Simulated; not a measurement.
# Ga16P15C: the cost of one run

Computed with an electronic-structure code (DFT PBE, scalar-relativistic, plane waves, PAW, unless a step's input says otherwise).

6 further runs of the same task are left out: 6 set aside as unsound or not needed.

### Step 1. The starting structure

It takes space group F-43m (No. 216, cubic). The conventional cell has a = 5.505 Å, b = 5.505 Å, c = 5.505 Å, α = 90.00°, β = 90.00°, γ = 90.00°. Ga (site symmetry -43m) has 4 P at 2.38 Å as nearest neighbours. Around P (site symmetry -43m) lie 4 Ga at 2.38 Å.

Structure file:

```xyz
2
Lattice="0.0000 2.7526 2.7526 2.7526 0.0000 2.7526 2.7526 2.7526 0.0000" Properties=species:S:1:pos:R:3 pbc="T T T"
Ga    0.0000    0.0000    0.0000
P     4.1288    4.1288    4.1288
```

It goes back to an entry of the Materials Project.

This cell was relaxed beforehand with the same method: volume 20.85 Å³/atom, gap on the mesh 1.58 eV.

The host's static dielectric tensor, from an earlier linear-response run, has a mean of 12.85.

The perfect supercell (rows 1 -3 1; -3 1 1; 1 1 -3 in vectors of this cell) was computed beforehand with the same settings: E(σ→0) = -72629.3528 eV for 32 atoms, gap 1.57 eV on its own mesh.

### Step 2. Making the defect

The atom at (0.500, 0.000, 0.250) of the supercell is replaced. A small random displacement (spread 0.06 Å) lets the symmetry of the site break.

### Step 3. Relaxing the defect, charge 0

Contents of input.yaml:

```yaml
crystal:
  lattice:
    - [-5.5051169544, 5.5051169544, -5.5051169544]
    - [5.5051169544, -5.5051169544, -5.5051169544]
    - [-5.5051169544, -5.5051169544, 5.5051169544]
  atoms:
    - { symbol: Ga, position: [0.4943955569, 0.2410843117, 0.248591714], spin: 0.2 }
    - { symbol: Ga, position: [0.25, 0.25, 0.5] }
    - { symbol: Ga, position: [0.0, 0.25, 0.75] }
    - { symbol: Ga, position: [0.751165173, 0.0045237258, 0.2388456567], spin: 0.2 }
    - { symbol: Ga, position: [0.75, 0.25, 0.0] }
    - { symbol: Ga, position: [0.4985297151, -0.0006149186, 0.4979615686], spin: 0.2 }
    - { symbol: Ga, position: [0.25, 0.0, 0.75] }
    - { symbol: Ga, position: [0.0, 0.75, 0.25] }
    - { symbol: Ga, position: [1.0, 1.0, 1.0] }
    - { symbol: Ga, position: [0.75, 0.75, 0.5] }
    - { symbol: Ga, position: [0.5, 0.75, 0.75] }
    - { symbol: Ga, position: [0.25, 0.5, 0.25] }
    - { symbol: Ga, position: [0.2539697762, 0.7505381335, -0.0033402676], spin: 0.2 }
    - { symbol: Ga, position: [0.0, 0.5, 0.5] }
    - { symbol: Ga, position: [0.75, 0.5, 0.75] }
    - { symbol: Ga, position: [0.5, 0.5, 0.0] }
    - { symbol: C, position: [0.5040131874, -0.0068494687, 0.2496555473], spin: 0.2 }
    - { symbol: P, position: [0.25, 0.0, 0.5] }
    - { symbol: P, position: [0.0, 0.0, 0.75] }
    - { symbol: P, position: [0.75, 0.75, 0.25] }
    - { symbol: P, position: [0.75, 0.0, 0.0] }
    - { symbol: P, position: [0.5, 0.75, 0.5] }
    - { symbol: P, position: [0.25, 0.75, 0.75] }
    - { symbol: P, position: [0.0, 0.5, 0.25] }
    - { symbol: P, position: [0.0, 0.75, 0.0] }
    - { symbol: P, position: [0.75, 0.5, 0.5] }
    - { symbol: P, position: [0.5, 0.5, 0.75] }
    - { symbol: P, position: [0.25, 0.25, 0.25] }
    - { symbol: P, position: [0.25, 0.5, 0.0] }
    - { symbol: P, position: [0.0, 0.25, 0.5] }
    - { symbol: P, position: [0.75, 0.25, 0.75] }
    - { symbol: P, position: [0.5, 0.25, 0.0] }
  host:
    lattice:
      - [0.0, 2.7525584772, 2.7525584772]
      - [2.7525584772, 0.0, 2.7525584772]
      - [2.7525584772, 2.7525584772, 0.0]
    atoms:
      - { symbol: Ga, position: [0.0, 0.0, 0.0] }
      - { symbol: P, position: [0.75, 0.75, 0.75] }
basis:
  ecutwfc: 420
  xc_grid: 2
kpoints:
  mp_grid: { grid: [1, 1, 1], shift: [0.0, 0.0, 0.0] }
hamiltonian:
  xc: pbe
scf:
  occupations: { method: gaussian, width: 0.01 }
output:
  forces: true
  stress: false
  eigenvalues: true
  populations: true
  charged_corrections:
    defect_position: [0.5, 0.0, 0.25]
    epsilon: [[12.8536, 0.0, 0.0], [0.0, 12.8536, 0.0], [0.0, 0.0, 12.8536]]
magnetization:
  spin_polarized: true
relax:
  adjacent_minimum: "off"
  f_tol: 0.025
  max_steps: 45
```

Command:

```sh
dft run input.yaml --threads 4 --pin off --max-ram 8192MiB --backend cpu --events-out ev --progress --plain --runs-dir out
```

Q: Estimate wall time and peak memory on 4 threads of Intel Xeon at 2.70GHz, shared host.

About 60 s, with a peak of 1.1 GiB.
